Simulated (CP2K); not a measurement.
# CH7ClSSi2 (SMILES C[SiH2]S[SiH2]Cl) at AM1

What is the energy difference between two shapes of CH7ClSSi2 at AM1? 

Program for the calculation: CP2K 2026.2.

3 further runs of the same task are left out: 1 that didn't finish, 2 set aside as unsound or not needed.

### 1 The structure to begin with

CH7ClSSi2 has 12 atoms, charge 0, and is taken as a singlet. As SMILES, `C[SiH2]S[SiH2]Cl`. Geometry: a rough force-field guess. This is one conformer, not always the lowest.

Bond lengths: C1–Si2 1.844 Å, Si2–S3 2.115 Å, S3–Si4 2.049 Å, Si4–Cl5 2.090 Å, C1–H6 1.068 Å, C1–H7 1.147 Å, C1–H8 1.070 Å, Si2–H9 1.442 Å, Si2–H10 1.488 Å, Si4–H11 1.452 Å, Si4–H12 1.492 Å. Some angles: C1–Si2–S3 107.5°, Si2–S3–Si4 97.8°, S3–Si4–Cl5 110.2°, C1–Si2–H9 110.3°, C1–Si2–H10 110.8°, S3–Si2–H9 108.9°, S3–Si2–H10 109.0°, Si2–C1–H6 114.1°, Si2–C1–H7 109.1°, Si2–C1–H8 115.0°.

### 2 Energy and gradient at AM1

Input file run.inp:

```
&FORCE_EVAL
    METHOD QUICKSTEP
    &DFT
        &QS
            METHOD AM1
            EPS_DEFAULT 1.0E-10
            &SE
                &COULOMB
                    CUTOFF [angstrom] 50
                    RC_RANGE [angstrom] 0
                &END COULOMB
                &EXCHANGE
                    CUTOFF [angstrom] 50
                    RC_RANGE [angstrom] 0
                &END EXCHANGE
            &END SE
        &END QS
        &POISSON
            PERIODIC NONE
            POISSON_SOLVER ANALYTIC
        &END POISSON
        &SCF
            SCF_GUESS ATOMIC
            EPS_SCF 1.0E-06
            MAX_SCF 30
            &OT
                MINIMIZER DIIS
                PRECONDITIONER FULL_ALL
            &END OT
            &OUTER_SCF
                EPS_SCF 1.0E-06
                MAX_SCF 10
            &END OUTER_SCF
        &END SCF
        &PRINT
            &MOMENTS
                PERIODIC F
                REFERENCE COM
                MAX_MOMENT 1
            &END MOMENTS
            &MO_CUBES
                NLUMO 3
                NHOMO -1
                WRITE_CUBE F
            &END MO_CUBES
            &HIRSHFELD OFF
            &END HIRSHFELD
        &END PRINT
    &END DFT
    &SUBSYS
        &CELL
            ABC 13.6 16.8 13.4
            PERIODIC NONE
        &END CELL
        &COORD
            C      0.887200     2.100400     0.625600
            Si    -0.123200     0.702200    -0.024700
            S      1.006000    -1.068800     0.221000
            Si    -0.360800    -2.379300    -0.561100
            Cl    -1.859000    -2.783100     0.839200
            H      1.788700     2.276500     0.081500
            H      0.303700     3.078500     0.493500
            H      1.102400     2.053100     1.672600
            H     -0.395800     0.891900    -1.428100
            H     -1.396900     0.573400     0.734200
            H      0.198100    -3.682500    -0.874800
            H     -1.073300    -1.817400    -1.745000
        &END COORD
        &TOPOLOGY
            &CENTER_COORDINATES
            &END CENTER_COORDINATES
        &END TOPOLOGY
    &END SUBSYS
    &PRINT
        &FORCES ON
        &END FORCES
    &END PRINT
&END FORCE_EVAL

&GLOBAL
    PROJECT run
    RUN_TYPE ENERGY_FORCE
    PRINT_LEVEL MEDIUM
&END GLOBAL
```

Started as:

```console
$ OMP_NUM_THREADS=1 cp2k.psmp -i run.inp -o run.out
```

Standard output:

```text
CP2K| version string:                                       CP2K version 2026.2
[...]
 GLOBAL| Method name                                                        CP2K
[...]
 GLOBAL| Run type                                                   ENERGY_FORCE
[...]
                             - Atoms:                                         12
[...]
                             - Spherical basis functions:                     27
[...]
 Number of electrons:                                                         32
[...]
     1 OT DIIS     0.15E+00    0.0     0.24196072       -30.9829617146 -3.10E+01
[...]
     8 OT DIIS     0.15E+00    0.0     0.00000082       -35.3227470234 -8.74E-10
  *** SCF run converged in     8 steps ***
  Core-core repulsion energy [eV]:                           1999.02230479496257
  Core Hamiltonian energy [eV]:                             -1514.48499894162273
  Two-electron integral energy [eV]:                        -2891.43626794883176
  Electronic energy [eV]:                                   -2960.20313291603861
  Total energy [eV]:                                         -961.18082812107605
  Atomic reference energy [eV]:                               959.28784819472560
  Heat of formation [kcal/mol]:                               -43.65315759506244
[...]
 SE_DIPOLE| Moment [Debye]          0.36159977      -1.79070085       1.80578728
 SE_DIPOLE| Derivative [a.u.]       0.00000000       0.00000000       0.00000000
 *** WARNING in qs_scf_post_se.F:140 :: Printing of MO cube files not ***
 *** implemented for Semi-Empirical method.                           ***
 ENERGY| Total FORCE_EVAL ( QS ) energy [hartree]            -35.322747023459264
 FORCES| Atomic forces [hartree/bohr]
 FORCES|   Atom     x               y               z               |f|
 FORCES|      1 -4.81074569E-02  1.59582263E-02 -1.87454880E-02   5.40405932E-02
 FORCES|      2 -1.61289418E-02  4.68526957E-02  1.37513066E-02   5.14238883E-02
 FORCES|      3  5.34697520E-02 -1.02886858E-02  1.91185192E-02   5.77095244E-02
 FORCES|      4 -3.99191867E-02 -3.03333176E-02 -1.81144610E-02   5.33083982E-02
 FORCES|      5 -1.83781040E-03  7.07762000E-05  2.03942620E-04   1.85044560E-03
 FORCES|      6  3.01240515E-02 -1.11849899E-03 -1.67236608E-02   3.44730380E-02
 FORCES|      7  2.55941179E-03 -1.13521104E-02  1.16027614E-03   1.16947527E-02
 FORCES|      8  7.08587611E-03 -7.15509479E-03  2.99589318E-02   3.16060535E-02
 FORCES|      9 -3.29182705E-03  1.57940957E-03 -7.00405568E-03   7.89857303E-03
 FORCES|     10  5.99552893E-03  2.15279108E-03 -5.30134071E-03   8.28764683E-03
 FORCES|     11  4.76572640E-03 -2.97730351E-03 -3.64157169E-03   6.69608309E-03
 FORCES|     12  5.28487614E-03 -3.38888776E-03  5.33760143E-03   8.24041656E-03
 FORCES| Sum    -4.71844785E-16 -2.22044605E-16 -6.93889390E-17
[...]
```

Wall time 0.58 s (1 thread of Arm Neoverse V1, shared host).

### 3 The distorted shape

Input file qs.inp:

```
&GLOBAL
 PROJECT_NAME qs
 RUN_TYPE ENERGY_FORCE
 PRINT_LEVEL MEDIUM
&END GLOBAL

&FORCE_EVAL
 METHOD QS
 &DFT
  &QS
   METHOD AM1
   EPS_DEFAULT 1.0E-10
   &SE
    &COULOMB
     CUTOFF [angstrom] 50
     RC_RANGE [angstrom] 0
    &END COULOMB
    &EXCHANGE
     CUTOFF [angstrom] 50
     RC_RANGE [angstrom] 0
    &END EXCHANGE
   &END SE
  &END QS
  &POISSON
   PERIODIC NONE
   POISSON_SOLVER ANALYTIC
  &END POISSON
  &SCF
   SCF_GUESS ATOMIC
   EPS_SCF 1.0E-06
   MAX_SCF 30
   &OT
    MINIMIZER DIIS
    PRECONDITIONER FULL_ALL
   &END OT
   &OUTER_SCF
    EPS_SCF 1.0E-06
    MAX_SCF 10
   &END OUTER_SCF
  &END SCF
  &PRINT
   &MOMENTS
    PERIODIC F
    REFERENCE COM
    MAX_MOMENT 1
   &END MOMENTS
   &MO_CUBES
    NLUMO 3
    NHOMO -1
    WRITE_CUBE F
   &END MO_CUBES
   &HIRSHFELD OFF
   &END HIRSHFELD
  &END PRINT
 &END DFT
 &SUBSYS
  &CELL
   ABC 13.9 16.8 13.4
   PERIODIC NONE
  &END CELL
  &COORD
   C      0.958045     2.016844     0.587663
   Si    -0.252564     0.732551    -0.041205
   S      1.109236    -0.997855     0.210122
   Si    -0.364815    -2.410555    -0.452837
   Cl    -2.008157    -2.863047     0.882313
   H      1.845485     2.164758     0.132992
   H      0.311794     3.114443     0.525875
   H      1.145770     2.039959     1.654156
   H     -0.554526     0.758061    -1.500169
   H     -1.410439     0.410098     0.739565
   H      0.186631    -3.675821    -0.821365
   H     -1.057689    -1.767383    -1.708539
  &END COORD
  &TOPOLOGY
   &CENTER_COORDINATES
   &END CENTER_COORDINATES
  &END TOPOLOGY
 &END SUBSYS
 &PRINT
  &FORCES ON
  &END FORCES
 &END PRINT
&END FORCE_EVAL
```

Started as:

```console
$ OMP_NUM_THREADS=1 cp2k.psmp -i qs.inp > qs.out 2>&1
```

Standard output (excerpt; [...] marks lines left out):

```text
CP2K| version string:                                       CP2K version 2026.2
[...]
 GLOBAL| Method name                                                        CP2K
[...]
 GLOBAL| Run type                                                   ENERGY_FORCE
[...]
                             - Atoms:                                         12
[...]
                             - Spherical basis functions:                     27
[...]
 Number of electrons:                                                         32
[...]
     1 OT DIIS     0.15E+00    0.0     0.24045917       -31.0463700062 -3.10E+01
[...]
     8 OT DIIS     0.15E+00    0.0     0.00000058       -35.3052016714 -3.10E-10
  *** SCF run converged in     8 steps ***
  Core-core repulsion energy [eV]:                           1964.76274189453966
  Core Hamiltonian energy [eV]:                             -1512.96318627521509
  Two-electron integral energy [eV]:                        -2825.00590086466718
  Electronic energy [eV]:                                   -2925.46613670754869
  Total energy [eV]:                                         -960.70339481300891
  Atomic reference energy [eV]:                               959.28784819472560
  Heat of formation [kcal/mol]:                               -32.64328308552845
[...]
 SE_DIPOLE| Moment [Debye]          0.79728361      -2.35284083       1.46122585
 SE_DIPOLE| Derivative [a.u.]       0.00000000       0.00000000       0.00000000
 *** WARNING in qs_scf_post_se.F:140 :: Printing of MO cube files not ***
 *** implemented for Semi-Empirical method.                           ***
 ENERGY| Total FORCE_EVAL ( QS ) energy [hartree]            -35.305201671421671
[...]
```

It took 0.56 s on 1 thread of Arm Neoverse V1, shared host.

### 4 What came out

Level: AM1.

```
                                                  quantity           value
                                 first shape: total energy    -35.32275 Eh
                                first shape: dipole moment          2.57 D
    first shape: heat of formation at this unrelaxed shape  -43.7 kcal/mol
                     first shape: largest force on an atom      2.968 eV/Å
                             distorted shape: total energy    -35.30520 Eh
                            distorted shape: dipole moment          2.88 D
distorted shape: heat of formation at this unrelaxed shape  -32.6 kcal/mol
                 distorted shape: largest force on an atom      7.179 eV/Å
                    energy change with the atoms displaced        0.477 eV
```

What this shows: With the atoms displaced the energy rises by 0.48 eV (46.1 kJ/mol). The first shape isn't relaxed at this level, so the change isn't measured from a minimum. The largest force (first shape) is 2.97 eV/Å: the shape isn't a stationary point for this species at this level.
